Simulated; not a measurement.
# MoW3: one candidate of a structure search, part 2 of 3

Where does this trial cell of MoW3 go when cell and atoms are let free?

DFT PBE, scalar-relativistic, plane waves, PAW. The steps go on from the part before.

### 3 Coarse relaxation

input.yaml reads:

```yaml
crystal:
  lattice:
    - [4.62543648, 0.0, 0.0]
    - [0.0, 4.62543648, 0.0]
    - [0.0, 0.0, 3.2706775]
  atoms:
    - { symbol: Mo, position: [0.0, 0.0, 0.0] }
    - { symbol: W, position: [0.5, 0.0, 0.5] }
    - { symbol: W, position: [0.0, 0.5, 0.5] }
    - { symbol: W, position: [0.5, 0.5, 0.0] }
basis:
  ecutwfc: 420
kpoints:
  mp_grid: { grid: [4, 4, 6] }
hamiltonian:
  xc: pbe
scf:
  occupations: { method: gaussian, width: 0.1 }
  lower_state_search: "off"
output:
  forces: true
  stress: true
  eigenvalues: true
relax:
  adjacent_minimum: "off"
  f_tol: 0.04
  max_steps: 70
  cell: { stress_tol: 0.4 }
```

Started as:

```
> dft run input.yaml --threads 1 --pin off --max-ram 2560MiB --backend cpu --events-out ev --progress --plain --runs-dir out
```

The log of the run:

```text
Warning: RAYON_NUM_THREADS=1 ignored (pool sized by the plan → 1); use --threads N
Engine: dft, x86_64-unknown-linux-gnu
Pseudopotentials: kind: paw
Pseudopotential: Mo, paw, valence charge 14, recommended cutoff 420 eV (normal), Mo.paw
Pseudopotential: W, paw, valence charge 14, recommended cutoff 420 eV (normal), W.paw
Functional definition: PBE
  parameter kappa = 0.804
  parameter beta = 0.06672455060314922
  exchange = pbe_x(kappa = kappa, mu = beta*pi^2/3)
  correlation = pbe_c(beta = beta)
Crystal: 4 atoms, lattice volume = 69.975 Å³
Basis set: ecut = 420 eV, 1371 PW (Γ), exchange–correlation on 64×64×48 points (8 copies of the dense FFT grid, shifted against one another)
Bands: 34, of which v1, the nominal top of the filled ones, is band 28 counted from 1 (27 counted from 0)
Symmetry: 16 space group operations
Space group: P4/mmm (ITA 123), of the structure as read, at distance tolerance 4.1e-5 Å
k-points: 24 of 96
Non-local potential: Mo, projectors of the file, l = 0: 3, l = 1: 2, l = 2: 2, l = 3: 1
Non-local potential: W, projectors of the file, l = 0: 3, l = 1: 2, l = 2: 2, l = 3: 1
PAW form: soft (Blöchl's): semilocal exchange-correlation on the pseudo side does not see the compensation charge
PAW one-centre angular grid: Mo, 590 points (default); XC on 64 Gauss nodes
PAW one-centre angular grid: W, 590 points (default); XC on 64 Gauss nodes
Initial density: superposition of atomic densities (neutral atoms: chi_scale 0, normalization atom), corrected by the library's trained network
Initial wavefunctions: pseudopotential atomic-orbital guess
Functional: x = pbe(κ = 0.804, μ = 0.2195149727645171), c = pbe(β = 0.06672455060314922)
SCF iter   1: F=—  HF=-36110.106967 eV  |F-HF|=—  |Δ(HF+E_count)|=         —  Δρ=3.06e-3  dr2=1.15e-2  ethr=1.77e-3  ⟨swp⟩=4.5  Hψ=3139  notcnv=0
preconditioner: auto → Kerker (q_TF=auto, 2.629 Å⁻¹)  [metal: Δε(μ)=0.110 eV  Ē_g=4.485 eV  σ=0.100 eV  W_gap=0.46  n_scr=18 (ndim 8)  ℏωp=21.7 eV  f_vac=0.000  D(μ)=3.56/eV (n_scr^D=30)]
SCF iter   2: F=—  HF=-36110.106175 eV  |F-HF|=—  |Δ(HF+E_count)|=   7.91e-4  Δρ=1.57e-3  dr2=2.84e-3  ethr=2.05e-5  ⟨swp⟩=1.1  Hψ=1011  notcnv=0
SCF iter   3: F=—  HF=-36110.106022 eV  |F-HF|=—  |Δ(HF+E_count)|=   1.54e-4  Δρ=2.08e-4  dr2=3.25e-5  ethr=5.08e-6  ⟨swp⟩=2.0  Hψ=967  notcnv=0
SCF iter   4: F=—  HF=-36110.105967 eV  |F-HF|=—  |Δ(HF+E_count)|=   5.44e-5  Δρ=3.59e-5  dr2=1.51e-6  ethr=5.80e-8  ⟨swp⟩=2.0  Hψ=1063  notcnv=0
iter 5 did not close the SCF: its close was put off for the readings that it lacked (scf_convergence_deferred on its scf_iter line)
SCF iter   5: F=-36110.105967 eV  HF=-36110.105967 eV  |F-HF|=2.81e-8  |Δ(HF+E_count)|=   3.32e-7  Δρ=8.98e-6  dr2=6.01e-8  ethr=2.70e-9  ⟨swp⟩=2.0  Hψ=1013  notcnv=0
SCF iter   6: F=-36110.105967 eV  HF=-36110.105967 eV  |F-HF|=9.24e-10  |Δ(HF+E_count)|=   1.50e-8  Δρ=1.90e-6  dr2=2.44e-9  ethr=1.07e-10  ⟨swp⟩=4.8  Hψ=2986  notcnv=0
the search or the solves at the SCF's close seem to have found levels that the self-consistency loop had missed (the run counts 1). By its estimate they hold under 1e-12 electrons; where the run keeps them, the occupations were computed again with them
SCF 1 converged in 6 iterations: F = -36110.105967 eV  dr2 = 2.44e-9
relax step   1: F+E_penalty+E_count = -36110.10596692 eV  Δ(F+E_penalty+E_count) = +0.000e0 eV  max|allowed force component| = 2.564e-29 eV/Å  Δτ_max = 0.0000 Å  P = -21.078 GPa  Ω = 69.975 Å³  (6 SCF iters, dr2 threshold 1.00e-7 eV, accepted)
Crystal: 4 atoms, lattice volume = 60.475 Å³
Basis set: ecut = 420 eV, 1195 PW (Γ), exchange–correlation on 64×64×48 points (8 copies of the dense FFT grid, shifted against one another)
Initial density: handed on by an earlier stage of this run
Initial wavefunctions: those handed on with the density
iter 1 solved again at ethr=2.44e-4 eV; its pass at ethr=3.10e-3 eV (dr2=1.37e-1 eV) is discarded
SCF iter   1: F=—  HF=-36110.306796 eV  |F-HF|=—  |Δ(HF+E_count)|=         —  Δρ=1.08e-2  dr2=1.37e-1  ethr=2.44e-4  ⟨swp⟩=1.0  Hψ=4527  notcnv=0
preconditioner: auto → Kerker (q_TF=auto, 2.694 Å⁻¹)  [metal: Δε(μ)=0.083 eV  Ē_g=5.252 eV  σ=0.100 eV  W_gap=0.40  n_scr=18 (ndim 8)  ℏωp=23.4 eV  f_vac=0.000  D(μ)=2.82/eV (n_scr^D=30)]
SCF iter   2: F=—  HF=-36110.298320 eV  |F-HF|=—  |Δ(HF+E_count)|=   8.48e-3  Δρ=5.73e-3  dr2=3.58e-2  ethr=2.44e-4  ⟨swp⟩=1.1  Hψ=823  notcnv=0
SCF iter   3: F=—  HF=-36110.295754 eV  |F-HF|=—  |Δ(HF+E_count)|=   2.57e-3  Δρ=7.31e-4  dr2=3.27e-4  ethr=6.40e-5  ⟨swp⟩=1.9  Hψ=936  notcnv=0
SCF iter   4: F=—  HF=-36110.295722 eV  |F-HF|=—  |Δ(HF+E_count)|=   3.13e-5  Δρ=9.24e-5  dr2=5.20e-6  ethr=5.83e-7  ⟨swp⟩=2.1  Hψ=1206  notcnv=0
iter 5 did not close the SCF: its close was put off for the readings that it lacked (scf_convergence_deferred on its scf_iter line)
SCF iter   5: F=-36110.295722 eV  HF=-36110.295722 eV  |F-HF|=1.16e-7  |Δ(HF+E_count)|=   6.94e-7  Δρ=1.47e-5  dr2=1.89e-7  ethr=9.29e-9  ⟨swp⟩=2.1  Hψ=1084  notcnv=0
SCF iter   6: F=-36110.295722 eV  HF=-36110.295722 eV  |F-HF|=6.26e-9  |Δ(HF+E_count)|=   4.96e-8  Δρ=4.25e-6  dr2=1.24e-8  ethr=3.37e-10  ⟨swp⟩=3.0  Hψ=2928  notcnv=0
the search or the solves at the SCF's close seem to have found levels that the self-consistency loop had missed (the run counts 1). By its estimate they hold under 1e-12 electrons; where the run keeps them, the occupations were computed again with them
SCF 2 converged in 6 iterations: F = -36110.295722 eV  dr2 = 1.24e-8
relax step   2: F+E_penalty+E_count = -36110.29572175 eV  Δ(F+E_penalty+E_count) = -1.898e-1 eV  max|allowed force component| = 1.617e-29 eV/Å  Δτ_max = 0.0000 Å  P = +20.136 GPa  Ω = 60.475 Å³  energy of the carried Pulay correction = +3.449e-3 eV  (6 SCF iters, dr2 threshold 4.00e-7 eV, accepted)
Crystal: 4 atoms, lattice volume = 64.777 Å³
Basis set: ecut = 420 eV, 1243 PW (Γ), exchange–correlation on 64×64×48 points (8 copies of the dense FFT grid, shifted against one another)
iter 1 solved again at ethr=7.38e-5 eV; its pass at ethr=3.10e-3 eV (dr2=4.13e-2 eV) is discarded
SCF iter   1: F=—  HF=-36110.516118 eV  |F-HF|=—  |Δ(HF+E_count)|=         —  Δρ=5.45e-3  dr2=4.13e-2  ethr=7.38e-5  ⟨swp⟩=1.0  Hψ=4403  notcnv=0
preconditioner: auto → Resta (q_TF=auto, 2.663 Å⁻¹)  ε∞=22.5  [insulator: Δε(μ)=0.159 eV  Ē_g=4.876 eV  σ=0.100 eV  W_gap=0.51  n_scr=18 (ndim 8)  ℏωp=22.6 eV  f_vac=0.000  D(μ)=3.32/eV (n_scr^D=30)  ε∞_Penn≈22.5]
SCF iter   2: F=—  HF=-36110.513622 eV  |F-HF|=—  |Δ(HF+E_count)|=   2.50e-3  Δρ=2.77e-3  dr2=9.63e-3  ethr=7.37e-5  ⟨swp⟩=1.1  Hψ=821  notcnv=0
preconditioner: auto → Kerker (q_TF=auto, 2.663 Å⁻¹)  [metal: Δε(μ)=0.145 eV  Ē_g=4.878 eV  σ=0.100 eV  W_gap=0.48  n_scr=18 (ndim 8)  ℏωp=22.6 eV  f_vac=0.000  D(μ)=3.32/eV (n_scr^D=30)]
SCF iter   3: F=—  HF=-36110.512975 eV  |F-HF|=—  |Δ(HF+E_count)|=   6.47e-4  Δρ=3.84e-4  dr2=1.10e-4  ethr=1.72e-5  ⟨swp⟩=1.9  Hψ=880  notcnv=0
SCF iter   4: F=—  HF=-36110.512950 eV  |F-HF|=—  |Δ(HF+E_count)|=   2.52e-5  Δρ=5.33e-5  dr2=1.54e-6  ethr=1.96e-7  ⟨swp⟩=2.2  Hψ=1144  notcnv=0
iter 5 did not close the SCF: its close was put off for the readings that it lacked (scf_convergence_deferred on its scf_iter line)
SCF iter   5: F=-36110.512950 eV  HF=-36110.512950 eV  |F-HF|=1.94e-8  |Δ(HF+E_count)|=   6.42e-8  Δρ=7.66e-6  dr2=3.92e-8  ethr=2.75e-9  ⟨swp⟩=2.0  Hψ=1149  notcnv=0
SCF iter   6: F=-36110.512950 eV  HF=-36110.512950 eV  |F-HF|=1.32e-9  |Δ(HF+E_count)|=   9.58e-9  Δρ=1.81e-6  dr2=2.49e-9  ethr=7.00e-11  ⟨swp⟩=2.4  Hψ=2607  notcnv=0
SCF 3 converged in 6 iterations: F = -36110.512950 eV  dr2 = 2.49e-9
relax step   3: F+E_penalty+E_count = -36110.51294986 eV  Δ(F+E_penalty+E_count) = -2.172e-1 eV  max|allowed force component| = 1.459e-29 eV/Å  Δτ_max = 0.0000 Å  P = -2.503 GPa  Ω = 64.777 Å³  energy of the carried Pulay correction = +1.827e-3 eV  (6 SCF iters, dr2 threshold 4.00e-7 eV, accepted)
Crystal: 4 atoms, lattice volume = 64.280 Å³
iter 1 solved again at ethr=1.37e-6 eV; its pass at ethr=3.10e-3 eV (dr2=7.66e-4 eV) is discarded
SCF iter   1: F=—  HF=-36110.516606 eV  |F-HF|=—  |Δ(HF+E_count)|=         —  Δρ=1.15e-3  dr2=6.88e-4  ethr=1.37e-6  ⟨swp⟩=2.9  Hψ=4231  notcnv=0
preconditioner: auto → Kerker (q_TF=auto, 2.666 Å⁻¹)  [metal: Δε(μ)=0.042 eV  Ē_g=4.919 eV  σ=0.100 eV  W_gap=0.24  n_scr=18 (ndim 8)  ℏωp=22.7 eV  f_vac=0.000  D(μ)=3.27/eV (n_scr^D=30)]
SCF iter   2: F=—  HF=-36110.516571 eV  |F-HF|=—  |Δ(HF+E_count)|=   3.54e-5  Δρ=6.52e-4  dr2=2.01e-4  ethr=1.23e-6  ⟨swp⟩=1.0  Hψ=816  notcnv=0
SCF iter   3: F=—  HF=-36110.516532 eV  |F-HF|=—  |Δ(HF+E_count)|=   3.82e-5  Δρ=7.66e-5  dr2=2.86e-6  ethr=3.58e-7  ⟨swp⟩=1.5  Hψ=838  notcnv=0
iter 4 did not close the SCF: its close was put off for the readings that it lacked (scf_convergence_deferred on its scf_iter line)
SCF iter   4: F=-36110.516532 eV  HF=-36110.516532 eV  |F-HF|=2.35e-8  |Δ(HF+E_count)|=   3.97e-7  Δρ=1.39e-5  dr2=7.95e-8  ethr=5.11e-9  ⟨swp⟩=2.1  Hψ=1027  notcnv=0
iter 5 did not close the SCF: its close was put off for the readings that it lacked (scf_convergence_deferred on its scf_iter line)
SCF iter   5: F=-36110.516532 eV  HF=-36110.516532 eV  |F-HF|=1.68e-9  |Δ(HF+E_count)|=   1.16e-8  Δρ=2.55e-6  dr2=3.73e-9  ethr=1.42e-10  ⟨swp⟩=2.0  Hψ=1038  notcnv=0
SCF iter   6: F=-36110.516532 eV  HF=-36110.516532 eV  |F-HF|=3.64e-11  |Δ(HF+E_count)|=  6.26e-10  Δρ=4.39e-7  dr2=1.31e-10  ethr=6.66e-12  ⟨swp⟩=1.2  Hψ=2032  notcnv=0
SCF 4 converged in 6 iterations: F = -36110.516532 eV  dr2 = 1.31e-10
relax step   4: F+E_penalty+E_count = -36110.51653194 eV  Δ(F+E_penalty+E_count) = -3.582e-3 eV  max|allowed force component| = 4.733e-30 eV/Å  Δτ_max = 0.0000 Å  P = -0.292 GPa  Ω = 64.280 Å³  energy of the carried Pulay correction = +2.008e-3 eV  (6 SCF iters, dr2 threshold 4.00e-7 eV, accepted)
Crystal: 4 atoms, lattice volume = 64.220 Å³
iter 1 solved again at ethr=2.20e-7 eV; its pass at ethr=3.10e-3 eV (dr2=1.23e-4 eV) is discarded
SCF iter   1: F=—  HF=-36110.518008 eV  |F-HF|=—  |Δ(HF+E_count)|=         —  Δρ=6.12e-4  dr2=9.42e-5  ethr=2.20e-7  ⟨swp⟩=3.0  Hψ=4123  notcnv=0
preconditioner: auto → Kerker (q_TF=auto, 2.667 Å⁻¹)  [metal: Δε(μ)=0.155 eV  Ē_g=4.925 eV  σ=0.100 eV  W_gap=0.50  n_scr=18 (ndim 8)  ℏωp=22.7 eV  f_vac=0.000  D(μ)=3.29/eV (n_scr^D=30)]
SCF iter   2: F=—  HF=-36110.517980 eV  |F-HF|=—  |Δ(HF+E_count)|=   2.77e-5  Δρ=3.56e-4  dr2=3.39e-5  ethr=1.68e-7  ⟨swp⟩=1.0  Hψ=816  notcnv=0
SCF iter   3: F=—  HF=-36110.517978 eV  |F-HF|=—  |Δ(HF+E_count)|=   1.97e-6  Δρ=3.36e-5  dr2=4.43e-7  ethr=6.05e-8  ⟨swp⟩=1.5  Hψ=849  notcnv=0
iter 4 did not close the SCF: its close was put off for the readings that it lacked (scf_convergence_deferred on its scf_iter line)
SCF iter   4: F=-36110.517978 eV  HF=-36110.517978 eV  |F-HF|=2.73e-9  |Δ(HF+E_count)|=   4.45e-8  Δρ=6.03e-6  dr2=1.27e-8  ethr=7.91e-10  ⟨swp⟩=2.3  Hψ=1192  notcnv=0
iter 5 did not close the SCF: its close was put off for the readings that it lacked (scf_convergence_deferred on its scf_iter line)
SCF iter   5: F=-36110.517978 eV  HF=-36110.517978 eV  |F-HF|=1.31e-10  |Δ(HF+E_count)|=   1.20e-9  Δρ=8.74e-7  dr2=4.36e-10  ethr=2.27e-11  ⟨swp⟩=2.0  Hψ=1090  notcnv=0
SCF iter   6: F=-36110.517978 eV  HF=-36110.517978 eV  |F-HF|=7.28e-12  |Δ(HF+E_count)|=  5.09e-11  Δρ=1.47e-7  dr2=1.48e-11  ethr=1.00e-12  ⟨swp⟩=1.0  Hψ=1946  notcnv=0
SCF 5 converged in 6 iterations: F = -36110.517978 eV  dr2 = 1.48e-11
relax step   5: F+E_penalty+E_count = -36110.51797822 eV  Δ(F+E_penalty+E_count) = -1.446e-3 eV  max|allowed force component| = 1.414e-28 eV/Å  Δτ_max = 0.0000 Å  P = -0.007 GPa  Ω = 64.220 Å³  energy of the carried Pulay correction = +2.031e-3 eV  (6 SCF iters, dr2 threshold 4.00e-7 eV, accepted)
Initial wavefunctions: pseudopotential atomic-orbital guess (no wavefunctions were taken with the density)
iter 1 solved again at ethr=8.78e-9 eV; its pass at ethr=3.10e-3 eV (dr2=4.92e-6 eV) is discarded
SCF iter   1: F=—  HF=-36110.515879 eV  |F-HF|=—  |Δ(HF+E_count)|=         —  Δρ=2.26e-4  dr2=4.60e-6  ethr=8.78e-9  ⟨swp⟩=3.8  Hψ=5625  notcnv=0
preconditioner: auto → Kerker (q_TF=auto, 2.667 Å⁻¹)  [metal: Δε(μ)=0.155 eV  Ē_g=4.924 eV  σ=0.100 eV  W_gap=0.50  n_scr=18 (ndim 8)  ℏωp=22.7 eV  f_vac=0.000  D(μ)=3.29/eV (n_scr^D=30)]
SCF iter   2: F=—  HF=-36110.515857 eV  |F-HF|=—  |Δ(HF+E_count)|=   2.13e-5  Δρ=1.21e-4  dr2=1.28e-6  ethr=8.22e-9  ⟨swp⟩=1.0  Hψ=816  notcnv=0
SCF iter   3: F=—  HF=-36110.515858 eV  |F-HF|=—  |Δ(HF+E_count)|=   4.56e-7  Δρ=4.98e-6  dr2=4.94e-9  ethr=2.29e-9  ⟨swp⟩=2.6  Hψ=1475  notcnv=0
iter 4 did not close the SCF: its close was put off for the readings that it lacked (scf_convergence_deferred on its scf_iter line)
SCF iter   4: F=-36110.515858 eV  HF=-36110.515858 eV  |F-HF|=5.82e-11  |Δ(HF+E_count)|=   1.97e-9  Δρ=9.14e-7  dr2=3.04e-10  ethr=8.82e-12  ⟨swp⟩=1.3  Hψ=839  notcnv=0
iter 5 did not close the SCF: its close was put off for the readings that it lacked (scf_convergence_deferred on its scf_iter line)
SCF iter   5: F=-36110.515858 eV  HF=-36110.515858 eV  |F-HF|=7.28e-12  |Δ(HF+E_count)|=  7.28e-12  Δρ=8.37e-8  dr2=1.64e-12  ethr=1.00e-12  ⟨swp⟩=1.7  Hψ=935  notcnv=0
SCF iter   6: F=-36110.515858 eV  HF=-36110.515858 eV  |F-HF|=7.28e-12  |Δ(HF+E_count)|=    0.00e0  Δρ=1.41e-8  dr2=8.05e-14  ethr=1.00e-12  ⟨swp⟩=1.7  Hψ=1846  notcnv=0
SCF 6 converged in 6 iterations: F = -36110.515858 eV  dr2 = 8.05e-14
relax step   6: F+E_penalty+E_count = -36110.51585786 eV  Δ(F+E_penalty+E_count) = +2.120e-3 eV  max|allowed force component| = 1.554e-28 eV/Å  Δτ_max = 0.0000 Å  P = -0.005 GPa  Ω = 64.220 Å³  stress off target by 3.38e-2 GPa  SCF on the basis re-selected at this cell (its energy is not comparable with the rows above)  (6 SCF iters)
basis re-selected at this cell: Δ(F+E_penalty+E_count) = +2.120e-3 eV, ΔP = +0.002 GPa vs the last step (what re-selecting the basis moved, of the pressure what is left beyond the Pulay correction that the steps carried, after the strain that the cell walked since its last selection, with what the two solves' SCF thresholds leave and, on support functions, any second-order correction that the steps lacked; it is no measure of the basis error at this ecutwfc). This SCF's stress stands 3.38e-2 GPa from its target on what of the cell is left free (relax.cell.stress_tol is 4.00e-1 GPa) and its largest allowed force component is 1.55e-28 eV/Å (relax.f_tol is 4.00e-2 eV/Å): within both
SCF converged after 6 iterations
Free energy (F): -36110.515858 eV
Harris-Foulkes:  -36110.515858 eV  (|F-HF|=7.28e-12)
Internal energy: -36110.499428 eV  (E = F + TS)
E sigma→0 (E₀):  -36110.507643 eV
Entropy (-TS):   -0.016430 eV (-4.108 meV/atom)
Fermi energy:    21.942590 eV
--- Per-component energies (eV) ---
  E_band       = -321.087289
  E_kinetic    = 1788.610109
  E_local      = -2624.620398  (includes V_loc(G=0)·N_el)
  E_nonlocal   = 143.296078
  E_hartree    = 917.317204
  E_xc         = -983.876330
  E_vxc        = -944.821264  (∫ρ·V_xc dr)
  E_paw        = -28888.227099  (= ΣΔE_a)
  E_vpaw       = -518.186073  (= ΣTr[D̂ρ^β])
  E_aug_tail   = -0.000147  (compensation charges beyond the density's cutoff)
  E_ewald      = -6462.998845
  E_smearing   = -0.016430  (= −TS)
  E_closure    = 0.000000  (closes the sum)
  Σ components = -36110.515858   (vs F -36110.515858, Δ=0.00e0)
--- Forces (eV/Å), atoms counted from 1 ---
  atom   1  Mo    -0.00000000     0.00000000    -0.00000000
  atom   2  W      0.00000000    -0.00000000     0.00000000
  atom   3  W      0.00000000     0.00000000     0.00000000
  atom   4  W     -0.00000000     0.00000000     0.00000000
  max |Σ_I F_I| component: 4.89e-28 eV/Å
--- Stress (GPa, compression-positive) ---
       -0.024363      -0.000000      -0.000000
       -0.000000      -0.024363      -0.000000
       -0.000000      -0.000000       0.033771
  P = ⅓ Tr σ = -0.0050 GPa (-0.050 kbar)
--- Band table (eV; the first three rows and the last of 24) ---
  k-point 0: bands = ["-52.2720", "-52.2174", "-52.0685", "-39.1969", "-17.0061", "-17.0061", "-16.6625", "-16.5161", "-16.5161", "-16.3528", "-16.0288", "-15.8992", "-15.8992", "-13.2125", "-13.2125", "-13.1472", "12.7941", "15.7842", "16.0575", "16.2363", "16.2670", "18.3486", "18.3486", "20.5726", "20.5726", "20.6246", "22.7221", "22.7221", "23.6586", "23.7408", "23.9040", "24.1228", "24.6376", "24.9257"]
  k-point 1: bands = ["-52.2621", "-52.2154", "-52.0745", "-39.1929", "-16.9346", "-16.9346", "-16.6718", "-16.4957", "-16.4957", "-16.4065", "-16.1230", "-15.9683", "-15.9683", "-13.2334", "-13.2334", "-13.2174", "13.4302", "16.4249", "16.5732", "16.6505", "16.7605", "18.3247", "18.3247", "20.5386", "20.5386", "20.9148", "21.7193", "21.7193", "22.9400", "23.8524", "24.1407", "24.4154", "24.5881", "24.8091"]
  k-point 2: bands = ["-52.2398", "-52.2114", "-52.0888", "-39.1850", "-16.7456", "-16.7456", "-16.6621", "-16.5124", "-16.4513", "-16.4513", "-16.3369", "-16.1554", "-16.1554", "-13.3553", "-13.2761", "-13.2761", "15.0945", "17.5527", "17.5625", "17.9623", "18.1272", "18.4420", "18.4420", "20.1532", "20.1532", "20.6691", "20.6691", "21.0773", "21.7564", "22.7147", "22.7147", "24.2270", "24.5330", "24.6184"]
  k-point 23: bands = ["-52.2179", "-52.2179", "-52.0979", "-39.1804", "-17.1444", "-16.9556", "-16.9556", "-16.6962", "-16.3580", "-16.3547", "-16.0231", "-16.0231", "-15.9072", "-13.2762", "-13.2255", "-13.2255", "15.7626", "15.7733", "15.7733", "16.3311", "18.3802", "18.4037", "18.4037", "18.4339", "22.5004", "22.6941", "22.6941", "22.8710", "23.4828", "23.7726", "23.8262", "23.8262", "24.4976", "24.7677"]
--- Relaxed structure (5 steps of the walk, 5 accepted, 1 SCFs on fresh bases) ---
  F+E_penalty+E_count = -36110.51585786 eV   max|allowed force component| = 1.554e-28 eV/Å   (the final SCF, on the basis selected at the relaxed cell)
  cell:  # Å, volume = 64.2201 Å³
    - [4.488379631388317, -1.729426616390239e-33, 0.0]
    - [-1.729426616390239e-33, 4.488379631388317, 0.0]
    - [0.0, 0.0, 3.187803114855933]
  atoms:
    - { symbol: Mo, position: [8.782973226435542e-36, 1.850117045383413e-36, 0.0] }
    - { symbol: W, position: [0.5, -9.148930444203527e-37, 0.5000000000000001] }
    - { symbol: W, position: [9.758859140484247e-37, 0.5, 0.5000000000000001] }
    - { symbol: W, position: [0.5, 0.5, 0.0] }
```

Wall time 38 s (1 thread of Intel Xeon at 2.50GHz (Skylake/Cascade Lake), shared host); peak memory 0.39 GiB.

The steps of the relaxation:

```
step  E - E(step 1) (eV/cell)  largest force component (eV/Å)  pressure (GPa)  volume (Å³)
   1                   0.0000                          0.0000          -21.08        69.98
   2                  -0.1898                          0.0000           20.14        60.47
   3                  -0.4070                          0.0000           -2.50        64.78
   4                  -0.4106                          0.0000           -0.29        64.28
   5                  -0.4120                          0.0000           -0.01        64.22
   6                  -0.4099                          0.0000            0.00        64.22
```

Step 1 is the start. Step 6 repeats the geometry before it on a plane-wave basis chosen anew for that cell, so its energy need not be comparable with the rows above.

|  | before | after | change |
| --- | --- | --- | --- |
| a (Å) | 4.625 | 4.488 | -3.0 % |
| b (Å) | 4.625 | 4.488 | -3.0 % |
| c (Å) | 3.271 | 3.188 | -2.5 % |
| volume (Å³/atom) | 17.49 | 16.06 | -8.2 % |
| shortest distance (Å) | 2.832 | 2.753 | -2.8 % |
| space group (0.01 Å) | P4/mmm | P4/mmm | same |

Forces and stress were held to the start's 16 operations: a distortion of lower symmetry was not tested.

(Continued in part 3 of 3.)
